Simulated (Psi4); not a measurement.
# BSiN2H5 (SMILES N[SiH]1BN1): wB97X-V/cc-pVDZ

What is the vertical ionisation energy of BSiN2H5 at wB97X-V/cc-pVDZ? 

The results are computed with Psi4 1.11.

6 further runs of the same task are left out: 6 that didn't finish. Runs told in other sessions of the task aren't counted.

## Step 1: The system as given

BSiN2H5: 9 atoms, total charge 0, spin state singlet. SMILES: `N[SiH]1BN1`. The coordinates come from a PBE0-D4/def2-TZVP relaxation. This is one conformer, not always the lowest.

Bond lengths: N1–Si2 1.702 Å, Si2–B3 1.914 Å, Si2–N4 1.755 Å, B3–N4 1.389 Å, N1–H5 1.006 Å, N1–H6 1.005 Å, Si2–H7 1.482 Å, B3–H8 1.190 Å, N4–H9 1.011 Å. Some angles: N1–Si2–B3 127.2°, N1–Si2–N4 121.8°, B3–Si2–N4 44.2°, Si2–B3–N4 61.8°, Si2–N4–B3 74.0°, N1–Si2–H7 105.5°, B3–Si2–H7 127.1°, N4–Si2–H7 113.4°, Si2–N1–H5 122.6°, Si2–N1–H6 123.2°.

## Step 2: A single-point energy at wB97X-V/cc-pVDZ

File job.in:

```
memory 2200 MB

molecule m {
  0 1
  N     -0.637800     1.588100     0.218200
  Si     0.258900     0.175500     0.530500
  B     -0.233900    -1.625800     0.110200
  N      0.650500    -0.971600    -0.738400
  H     -0.221300     2.503300     0.212900
  H     -1.561800     1.577300    -0.177300
  H      1.441200     0.620900     1.305200
  H     -0.741300    -2.702400     0.114400
  H      1.134000    -1.211600    -1.592900
  symmetry c1
  no_reorient
  no_com
}

set {
  puream true
  e_convergence 1e-09
  d_convergence 1e-08
  scf_type pk
  dft_radial_points 99
  dft_spherical_points 590
}

energy("wb97x-v/cc-pVDZ")
print_variables()
```

The run is started by

```sh
psi4 job.in job.out -n 1
```

job.out:

```text
[...]
  Running in c1 symmetry.
[...]
  Nuclear repulsion =  149.962674332369971
[...]
  Multiplicity = 1
[...]
  Nalpha       = 19
  Nbeta        = 19
[...]
    Number of basis functions: 85
[...]
   @RKS iter   1:  -426.55335407853255   -4.43823e-01   8.56106e-03 ADIIS/DIIS
[...]
   @RKS iter  12:  -426.78875698562308   -7.04858e-12   6.18076e-09 DIIS
[...]
    Orbital Energies [Eh]
    ---------------------
    Doubly Occupied:
       1A    -66.160047     2A    -14.409115     3A    -14.398628
       4A     -6.845881     5A     -5.396132     6A     -3.748366
       7A     -3.746148     8A     -3.744298     9A     -0.993290
      10A     -0.968418    11A     -0.690347    12A     -0.611874
      13A     -0.594088    14A     -0.539158    15A     -0.486268
      16A     -0.443285    17A     -0.396390    18A     -0.376424
      19A     -0.320277
[...]
  @RKS Final Energy:  -426.78875698562308
   => Energetics <=
    Nuclear Repulsion Energy =            149.9626743323699714
    One-Electron Energy =                -884.0950057976398284
    Two-Electron Energy =                 336.4669238250182843
    DFT Exchange-Correlation Energy =     -29.2762740199554088
    Empirical Dispersion Energy =           0.0000000000000000
    VV10 Nonlocal Energy =                  0.1529246745839002
    Total Energy =                       -426.7887569856230812
[...]
 Multipole Moments:
 ------------------------------------------------------------------------------------
     Multipole            Electronic (a.u.)      Nuclear  (a.u.)        Total (a.u.)
 ------------------------------------------------------------------------------------
 L = 1.  Multiply by 2.5417464519 to convert [e a0] to [Debye]
 Dipole X            :         -4.8427835            4.9034614            0.0606778
 Dipole Y            :          1.6678987           -1.0752542            0.5926445
 Dipole Z            :         -8.5415096            7.9347710           -0.6067385
 Magnitude           :                                                    0.8503182
[...]
```

It took 1.9 min on 1 thread of Intel Xeon 6975P-C (Granite Rapids), shared host; peak memory 1.5 GiB.

## Step 3: The doublet cation, same level

File job.py:

```python
import psi4

psi4.set_memory(2200000000)
psi4.set_num_threads(1)
psi4.set_output_file('psi4.out', False)

geom = psi4.geometry("""
1 2
N     -0.637800     1.588100     0.218200
Si     0.258900     0.175500     0.530500
B     -0.233900    -1.625800     0.110200
N      0.650500    -0.971600    -0.738400
H     -0.221300     2.503300     0.212900
H     -1.561800     1.577300    -0.177300
H      1.441200     0.620900     1.305200
H     -0.741300    -2.702400     0.114400
H      1.134000    -1.211600    -1.592900
units angstrom
symmetry c1
no_reorient
no_com
""")

psi4.set_options({
    'basis': 'cc-pVDZ',
    'reference': 'uks',
    'puream': True,
    'e_convergence': 1e-09,
    'd_convergence': 1e-08,
    'scf_type': 'pk',
    'dft_radial_points': 99,
    'dft_spherical_points': 590,
    'maxiter': 100,
})

energy_value, wavefunction = psi4.energy("wb97x-v", return_wfn=True)
print(f'total energy {energy_value:.8f} hartree = {energy_value * 27.211386:.5f} eV')
for k, v in sorted(psi4.core.scalar_variables().items()):
    print(f'{k:45s} {v:18.10f}')
```

The run is started by

```sh
python job.py
```

psi4.out:

```text
[...]
  Running in c1 symmetry.
[...]
  Nuclear repulsion =  149.962674332369971
[...]
  Multiplicity = 2
[...]
  Nalpha       = 19
  Nbeta        = 18
[...]
    Number of basis functions: 85
[...]
   @UKS iter   1:  -426.28450825009963   -1.74977e-01   7.51634e-03 ADIIS/DIIS
[...]
   @UKS iter  18:  -426.46662357452323   -5.79803e-12   7.46032e-09 DIIS
[...]
   @S^2 Observed:                7.603446987E-01
[...]
    Orbital Energies [Eh]
    ---------------------
    Alpha Occupied:
       1A    -66.424098     2A    -14.664549     3A    -14.646527
       4A     -7.119102     5A     -5.660007     6A     -4.012116
       7A     -4.010755     8A     -4.007774     9A     -1.249801
      10A     -1.208470    11A     -0.948245    12A     -0.845427
      13A     -0.825774    14A     -0.783546    15A     -0.722491
      16A     -0.689071    17A     -0.635652    18A     -0.630454
      19A     -0.595246
    Alpha Virtual:
      20A     -0.145711    21A     -0.100943    22A     -0.052068
      23A     -0.036848    24A      0.003587    25A      0.016113
[...]
  @UKS Final Energy:  -426.46662357452323
   => Energetics <=
    Nuclear Repulsion Energy =            149.9626743323699714
    One-Electron Energy =                -874.6892950848550754
    Two-Electron Energy =                 327.2205322326786927
    DFT Exchange-Correlation Energy =     -29.1108362405181396
    Empirical Dispersion Energy =           0.0000000000000000
    VV10 Nonlocal Energy =                  0.1503011858013597
    Total Energy =                       -426.4666235745232257
  UHF NO Occupations:
  HONO-2 :   17  A 1.9995969
  HONO-1 :   18  A 1.9956666
[...]
 Multipole Moments:
 ------------------------------------------------------------------------------------
     Multipole            Electronic (a.u.)      Nuclear  (a.u.)        Total (a.u.)
 ------------------------------------------------------------------------------------
 L = 1.  Multiply by 2.5417464519 to convert [e a0] to [Debye]
 Dipole X            :         -4.9519211            4.9034614           -0.0484598
 Dipole Y            :          1.0507975           -1.0752542           -0.0244567
 Dipole Z            :         -8.1065604            7.9347710           -0.1717893
 Magnitude           :                                                    0.1801612
[...]
```

On the terminal:

```text
total energy -426.46662357 hartree = -11604.74791 eV
CURRENT ENERGY                                   -426.4666235745
CURRENT REFERENCE ENERGY                         -426.4666235745
DD SOLVATION ENERGY                                 0.0000000000
DFT FUNCTIONAL TOTAL ENERGY                      -426.4666235745
DFT TOTAL ENERGY                                 -426.4666235745
DFT VV10 ENERGY                                     0.1503011858
DFT XC ENERGY                                     -29.1108362405
GRID ELECTRONS ALPHA                               19.0000001255
GRID ELECTRONS BETA                                18.0000001102
GRID ELECTRONS TOTAL                               37.0000002356
NUCLEAR REPULSION ENERGY                          149.9626743324
ONE-ELECTRON ENERGY                              -874.6892950849
PCM POLARIZATION ENERGY                             0.0000000000
PE ENERGY                                           0.0000000000
SCF ITERATION ENERGY                             -426.4666235745
SCF ITERATIONS                                     18.0000000000
SCF TOTAL ENERGY                                 -426.4666235745
TWO-ELECTRON ENERGY                               327.2205322327
XC GRID RADIAL POINTS                              99.0000000000
XC GRID SPHERICAL POINTS                          590.0000000000
XC GRID TOTAL POINTS                           498665.0000000000
```

It took 2.8 min on 1 thread of Intel Xeon 6975P-C (Granite Rapids), shared host; peak memory 1.5 GiB.

## Step 4: Results

At wB97X-V/cc-pVDZ:

| quantity | value |
| --- | --- |
| singlet BSiN2H5: total energy | -426.78876 Eh |
| singlet BSiN2H5: dipole moment | 2.16 D |
| singlet BSiN2H5: HOMO energy | -8.72 eV |
| singlet BSiN2H5: LUMO energy | 2.45 eV |
| singlet BSiN2H5: HOMO–LUMO gap | 11.16 eV |
| doublet cation: total energy | -426.46662 Eh |
| doublet cation: HOMO energy (highest over α and β) | -15.82 eV |
| doublet cation: LUMO energy (lowest over α and β) | -8.83 eV |
| doublet cation: ⟨S²⟩ | 0.760 |
| vertical ionisation energy (to the doublet cation) | 8.766 eV |

What this shows: Removing an electron at fixed nuclei costs 8.77 eV (202 kcal/mol). −ε(HOMO) before ionisation, 8.72 eV, is 0.05 eV below this ionisation energy.
